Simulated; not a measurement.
# AlTlIn3B5As5N5: random occupations of a lattice

The task, for AlTlIn3B5As5N5: see how the arrangement of the elements on one lattice changes energy, volume and gap.

Method: DFT PBE, scalar-relativistic, plane waves, PAW.

## (1) The structure to begin with

The cell holds 20 atoms (AlAs5B5In3N5Tl): a = 5.832 Å, b = 5.832 Å, c = 8.909 Å, α = 83.74°, β = 70.89°, γ = 70.53°.

The sites of an ideal zinc blende lattice, at a guessed lattice constant, take 1 Al, 3 In, 1 Tl, 5 B; 5 N, 5 As (sublattices apart by semicolons), with a shake of 0.02 Å. Warren-Cowley parameters of the first shell (negative: unlike neighbours preferred): Al-B +0.17, Al-In -0.39, Al-Tl -0.67, B-In -0.22, B-Tl +0.17, In-Tl -0.39. In a cell this small the draw can fall short of the order aimed at.

Structure file:

```
CELL_PARAMETERS angstrom
2.38099 2.38099 4.76199
-2.38099 -2.38099 4.76199
7.14298 -4.76199 2.38099
ATOMIC_POSITIONS crystal
B 0.09268 0.49933 0.79870
B 0.59555 0.00601 0.80095
B 0.39779 0.99772 0.19762
B 0.49904 0.50394 0.00055
B 0.90173 0.50153 0.19630
N 0.57696 0.87439 0.59885
N 0.97563 0.87285 0.79887
N 0.78204 0.87533 0.19492
N 0.07255 0.37824 0.59757
N 0.87842 0.37430 0.00029
Al 0.20248 0.99781 0.59583
As 0.47891 0.37160 0.79945
As 0.37803 0.87651 0.99994
As 0.66835 0.37573 0.40109
As 0.17845 0.87982 0.40243
As 0.27454 0.37343 0.20265
In 0.99815 0.00075 0.00017
In 0.30259 0.49518 0.39926
In 0.70842 0.50151 0.59730
Tl 0.79677 0.00486 0.40020
```

## (2) Relaxing on a coarse mesh

Cell and atoms move without symmetry, on a coarse mesh with loose thresholds.

input.yaml

```yaml
crystal:
  lattice:
    - [2.38099251, 2.38099251, 4.76198502]
    - [-2.38099251, -2.38099251, 4.76198502]
    - [7.14297753, -4.76198502, 2.38099251]
  atoms:
    - { symbol: B, position: [0.0926831125, 0.499325038, 0.7986957792] }
    - { symbol: B, position: [0.5955484573, 0.0060119087, 0.8009548] }
    - { symbol: B, position: [0.3977883265, 0.9977231806, 0.1976169421] }
    - { symbol: B, position: [0.4990400178, 0.503942185, 0.0005469789] }
    - { symbol: B, position: [0.9017314814, 0.5015321693, 0.19629767] }
    - { symbol: "N", position: [0.5769572897, 0.8743889739, 0.5988533115] }
    - { symbol: "N", position: [0.975633233, 0.8728539996, 0.7988689969] }
    - { symbol: "N", position: [0.7820373358, 0.8753296154, 0.1949235017] }
    - { symbol: "N", position: [0.072550672, 0.378240666, 0.5975729959] }
    - { symbol: "N", position: [0.8784172103, 0.3743024088, 0.0002927981] }
    - { symbol: Al, position: [0.2024810623, 0.9978117665, 0.5958331087] }
    - { symbol: As, position: [0.4789113757, 0.3715982473, 0.799447758] }
    - { symbol: As, position: [0.378031917, 0.8765132461, 0.9999412319] }
    - { symbol: As, position: [0.6683534503, 0.3757250596, 0.4010903369] }
    - { symbol: As, position: [0.1784461434, 0.8798165225, 0.4024345104] }
    - { symbol: As, position: [0.2745424297, 0.3734290104, 0.2026476515] }
    - { symbol: In, position: [0.9981479575, 0.0007508561, 0.0001697677] }
    - { symbol: In, position: [0.3025940476, 0.4951789348, 0.3992566515] }
    - { symbol: In, position: [0.7084181172, 0.5015072999, 0.5972994336] }
    - { symbol: Tl, position: [0.7967698967, 0.0048617267, 0.4002045866] }
  symmetry: { detect: false }
basis:
  ecutwfc: 420
kpoints:
  mp_grid: { grid: [3, 3, 2], shift: [0.0, 0.0, 0.5] }
hamiltonian:
  xc: pbe
scf:
  occupations: { method: gaussian, width: 0.1 }
  lower_state_search: "off"
output:
  forces: true
  stress: true
  eigenvalues: true
relax:
  adjacent_minimum: "off"
  f_tol: 0.04
  max_steps: 50
  cell: { stress_tol: 0.3 }
```

Started as:

```sh
dft run input.yaml --threads 4 --pin off --max-ram 9216MiB --backend cpu --events-out ev --progress --plain --runs-dir out
```

Standard output (excerpt; [...] marks lines left out):

```text
Warning: RAYON_NUM_THREADS=4 ignored (pool sized by the plan → 4); use --threads N
[...]
Pseudopotentials: kind: paw
Pseudopotential: B, paw, valence charge 3, recommended cutoff 420 eV (normal), B.paw
Pseudopotential: N, paw, valence charge 5, recommended cutoff 420 eV (normal), N.paw
Pseudopotential: Al, paw, valence charge 3, recommended cutoff 420 eV (normal), Al.paw
Pseudopotential: As, paw, valence charge 15, recommended cutoff 420 eV (normal), As.paw
Pseudopotential: In, paw, valence charge 13, recommended cutoff 420 eV (normal), In.paw
Pseudopotential: Tl, paw, valence charge 13, recommended cutoff 420 eV (normal), Tl.paw
Functional definition: PBE
[...]
Crystal: 20 atoms, lattice volume = 269.963 Å³
[...]
relax step  22: F+E_penalty+E_count = -55755.96875259 eV  Δ(F+E_penalty+E_count) = -3.558e-3 eV  max|allowed force component| = 8.121e-2 eV/Å  Δτ_max = 0.0197 Å  P = +0.082 GPa  Ω = 303.242 Å³  energy of the carried Pulay correction = -5.268e-2 eV  (6 SCF iters, dr2 threshold 9.70e-7 eV, accepted)
[...]
relax step  27: F+E_penalty+E_count = -55755.98351750 eV  Δ(F+E_penalty+E_count) = -6.535e-3 eV  max|allowed force component| = 6.814e-2 eV/Å  Δτ_max = 0.0796 Å  P = -0.027 GPa  Ω = 305.470 Å³  energy of the carried Pulay correction = -5.599e-2 eV  (8 SCF iters, accepted)
relax step  28: F+E_penalty+E_count = -55755.98788076 eV  Δ(F+E_penalty+E_count) = -4.363e-3 eV  max|allowed force component| = 1.033e-1 eV/Å  Δτ_max = 0.0977 Å  P = +0.016 GPa  Ω = 306.527 Å³  energy of the carried Pulay correction = -5.755e-2 eV  (7 SCF iters, dr2 threshold 2.90e-7 eV, accepted)
```

(Continued in part 2 of 4.)

Time and hardware: 4 of the runs behind this (inputs of 20 atoms; 1 unconverged or failed) lasted 39 s to 8 min of wall time each, on 4 threads of Arm Neoverse V2. Among them: PBE single point (2 runs), 39 to 84 s each; PBE cell relaxation, 7.3 min. This isn't a like-for-like benchmark. The hosts were shared, and the program was a development build.
